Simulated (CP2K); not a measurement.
**Si4 (silicon tetramer) at MNDOD**

Aim: the energy difference between two shapes of Si4 (silicon tetramer) at MNDOD, from 2 runs. 

Program for the calculation: CP2K 2026.2.

8 further runs of the same task are left out: 5 that didn't finish, 3 set aside as unsound or not needed.

### 1 The structure to begin with

Si4 has 4 atoms, charge 0, and is taken as a singlet. SMILES: `[Si]1[Si][Si][Si]1`. The shape is that of a GFN2-xTB optimisation.

Bond lengths: Si1–Si2 2.291 Å, Si2–Si3 2.291 Å, Si1–Si4 2.292 Å, Si3–Si4 2.291 Å. Angles: Si1–Si2–Si3 112.3°, Si2–Si1–Si4 67.7°, Si2–Si3–Si4 67.7°, Si1–Si4–Si3 112.3°. A long bond or contact: Si2–Si4 2.552 Å.

### 2 Energy and gradient at MNDOD

gas.inp reads:

```
&FORCE_EVAL
  METHOD Quickstep
  &DFT
    CHARGE 0
    MULTIPLICITY 1
    &QS
      METHOD MNDOD
      EPS_DEFAULT 1.0E-10
      &SE
        &COULOMB
          CUTOFF [angstrom] 50
          RC_RANGE [angstrom] 0
        &END
        &EXCHANGE
          CUTOFF [angstrom] 50
          RC_RANGE [angstrom] 0
        &END
      &END
    &END
    # cluster boundary conditions
    &POISSON
      PERIODIC NONE
      POISSON_SOLVER ANALYTIC
    &END
    # SCF settings
    &SCF
      SCF_GUESS ATOMIC
      EPS_SCF 1.0E-06
      MAX_SCF 30
      &OT ON
        MINIMIZER CG
        PRECONDITIONER FULL_SINGLE_INVERSE
      &END
      &OUTER_SCF
        EPS_SCF 1.0E-06
        MAX_SCF 8
      &END
    &END
    # extra output
    &PRINT
      &MOMENTS
        PERIODIC F
        REFERENCE COM
        MAX_MOMENT 1
      &END
      &MO_CUBES
        NLUMO 1
        NHOMO -1
        WRITE_CUBE F
      &END
      &HIRSHFELD OFF
      &END
    &END
  &END
  &SUBSYS
    # box in angstrom
    &CELL
      ABC [angstrom] 18.1 17 19
      PERIODIC NONE
    &END
    &COORD
      Si     1.034120    -0.476140     1.525080
      Si    -0.921360     0.442170     0.763360
      Si    -1.025220     0.495440    -1.524760
      Si     0.912460    -0.461460    -0.763680
    &END
    &TOPOLOGY
      &CENTER_COORDINATES
      &END
    &END
  &END
  &PRINT
    &FORCES ON
    &END
  &END
&END

&GLOBAL
  PROJECT_NAME gas
  RUN_TYPE ENERGY_FORCE
  PRINT_LEVEL MEDIUM
&END
```

Started as:

```console
$ OMP_NUM_THREADS=1 cp2k.psmp -i gas.inp -o gas.out
```

Output:

```text
CP2K| version string:                                       CP2K version 2026.2
[...]
 GLOBAL| Method name                                                        CP2K
[...]
 GLOBAL| Run type                                                   ENERGY_FORCE
[...]
                             - Atoms:                                          4
[...]
                             - Spherical basis functions:                     36
[...]
 Number of electrons:                                                         16
[...]
     1 OT CG       0.80E-01    0.0     0.18807497       -10.5570590105 -1.06E+01
[...]
    14 OT CG       0.38E+00    0.0     0.00000070       -12.4361359705 -1.35E-10
  *** SCF run converged in    14 steps ***
  Core-core repulsion energy [eV]:                            502.18194228336415
  Core Hamiltonian energy [eV]:                              -533.09534026083668
  Two-electron integral energy [eV]:                         -614.98214321518003
  Electronic energy [eV]:                                    -840.58641186842669
  Total energy [eV]:                                         -338.40446958506254
  Atomic reference energy [eV]:                               346.04825234443666
  Heat of formation [kcal/mol]:                               176.26983190501707
[...]
 SE_DIPOLE| Moment [Debye]         -0.00150629       0.00195228      -0.00141103
 SE_DIPOLE| Derivative [a.u.]       0.00000000       0.00000000       0.00000000
 *** WARNING in qs_scf_post_se.F:140 :: Printing of MO cube files not ***
 *** implemented for Semi-Empirical method.                           ***
 ENERGY| Total FORCE_EVAL ( QS ) energy [hartree]            -12.436135970510488
 FORCES| Atomic forces [hartree/bohr]
 FORCES|   Atom     x               y               z               |f|
 FORCES|      1 -2.08755953E-02  9.30289703E-03 -3.06970211E-02   3.82706347E-02
 FORCES|      2  4.19813420E-02 -2.01384202E-02 -3.48197519E-02   5.81412432E-02
 FORCES|      3  2.04332978E-02 -1.01836353E-02  3.06251661E-02   3.81985194E-02
 FORCES|      4 -4.15390445E-02  2.10191584E-02  3.48916069E-02   5.81783591E-02
 FORCES| Sum     0.00000000E+00 -1.11022302E-16 -1.11022302E-16
 FORCES| Total atomic force                                       1.57009246E-16
[...]
```

Run time: 1.2 s. Hardware: 1 thread of Intel Xeon 6975P-C (Granite Rapids), shared host; peak memory 0.19 GiB.

### 3 The distorted shape

calc.inp reads:

```
&GLOBAL
    PROJECT_NAME calc
    RUN_TYPE ENERGY_FORCE
    PRINT_LEVEL MEDIUM
&END GLOBAL

&FORCE_EVAL
    METHOD QS
    &DFT
        CHARGE 0
        MULTIPLICITY 1
        &QS
            METHOD MNDOD
            EPS_DEFAULT 1.0E-10
            &SE
                &COULOMB
                    CUTOFF [angstrom] 50
                    RC_RANGE [angstrom] 0
                &END COULOMB
                &EXCHANGE
                    CUTOFF [angstrom] 50
                    RC_RANGE [angstrom] 0
                &END EXCHANGE
            &END SE
        &END QS
        &POISSON
            PERIODIC NONE
            POISSON_SOLVER ANALYTIC
        &END POISSON
        &SCF
            SCF_GUESS ATOMIC
            EPS_SCF 1.0E-06
            MAX_SCF 30
            &OT ON
                MINIMIZER CG
                PRECONDITIONER FULL_SINGLE_INVERSE
            &END OT
            &OUTER_SCF
                EPS_SCF 1.0E-06
                MAX_SCF 8
            &END OUTER_SCF
        &END SCF
        &PRINT
            &MOMENTS
                PERIODIC F
                REFERENCE COM
                MAX_MOMENT 1
            &END MOMENTS
            &MO_CUBES
                NLUMO 1
                NHOMO -1
                WRITE_CUBE F
            &END MO_CUBES
            &HIRSHFELD OFF
            &END HIRSHFELD
        &END PRINT
    &END DFT
    &SUBSYS
        &CELL
            ABC [angstrom] 18 17 19.1
            PERIODIC NONE
        &END CELL
        &COORD
            Si     1.018551    -0.497333     1.547036
            Si    -0.888516     0.462410     0.804384
            Si    -1.005349     0.481853    -1.521386
            Si     0.901096    -0.486824    -0.769829
        &END COORD
        &TOPOLOGY
            &CENTER_COORDINATES
            &END CENTER_COORDINATES
        &END TOPOLOGY
    &END SUBSYS
    &PRINT
        &FORCES ON
        &END FORCES
    &END PRINT
&END FORCE_EVAL
```

Started as:

```console
$ OMP_NUM_THREADS=1 cp2k.psmp -i calc.inp -o calc.out
```

Output:

```text
CP2K| version string:                                       CP2K version 2026.2
[...]
 GLOBAL| Method name                                                        CP2K
[...]
 GLOBAL| Run type                                                   ENERGY_FORCE
[...]
                             - Atoms:                                          4
[...]
                             - Spherical basis functions:                     36
[...]
 Number of electrons:                                                         16
[...]
     1 OT CG       0.80E-01    0.0     0.18733673       -10.5504250524 -1.06E+01
[...]
    16 OT CG       0.39E+00    0.0     0.00000097       -12.4343241548 -2.84E-10
  *** SCF run converged in    16 steps ***
  Core-core repulsion energy [eV]:                            501.48579812146295
  Core Hamiltonian energy [eV]:                              -532.99094835421829
  Two-electron integral energy [eV]:                         -613.70003467889285
  Electronic energy [eV]:                                    -839.84096569366466
  Total energy [eV]:                                         -338.35516757220171
  Atomic reference energy [eV]:                               346.04825234443666
  Heat of formation [kcal/mol]:                               177.40676342088199
[...]
 SE_DIPOLE| Moment [Debye]          0.04152627      -0.01972490       0.06012225
 SE_DIPOLE| Derivative [a.u.]       0.00000000       0.00000000       0.00000000
 *** WARNING in qs_scf_post_se.F:140 :: Printing of MO cube files not ***
 *** implemented for Semi-Empirical method.                           ***
 ENERGY| Total FORCE_EVAL ( QS ) energy [hartree]            -12.434324154815975
 FORCES| Atomic forces [hartree/bohr]
 FORCES|   Atom     x               y               z               |f|
 FORCES|      1 -1.69232124E-02  7.94087420E-03 -3.28025731E-02   3.77552831E-02
 FORCES|      2  3.75439594E-02 -1.99868843E-02 -4.24427676E-02   6.00867119E-02
 FORCES|      3  1.80736183E-02 -8.71879684E-03  3.45110121E-02   3.99209600E-02
 FORCES|      4 -3.86943653E-02  2.07648070E-02  4.07343286E-02   5.98975512E-02
 FORCES| Sum     1.11022302E-16  5.55111512E-17  0.00000000E+00
 FORCES| Total atomic force                                       1.24126708E-16
[...]
```

Wall time 1.3 s (1 thread of Intel Xeon 6975P-C (Granite Rapids), shared host); peak memory 0.19 GiB.

### 4 Summary of results

Level: MNDOD.

| quantity | value |
| --- | --- |
| first shape: total energy | -12.43614 Eh |
| first shape: dipole moment | 0.00 D |
| first shape: heat of formation at this unrelaxed shape | 176.3 kcal/mol |
| first shape: largest force on an atom | 2.992 eV/Å |
| distorted shape: total energy | -12.43432 Eh |
| distorted shape: dipole moment | 0.08 D |
| distorted shape: heat of formation at this unrelaxed shape | 177.4 kcal/mol |
| distorted shape: largest force on an atom | 3.090 eV/Å |
| energy change with the atoms displaced | 0.049 eV |

In words: With the atoms displaced the energy rises by 0.05 eV (1.1 kcal/mol). The first shape isn't relaxed at this level, so the change isn't measured from a minimum. The largest force (first shape) is 2.99 eV/Å: the shape isn't a stationary point for this species at this level. 
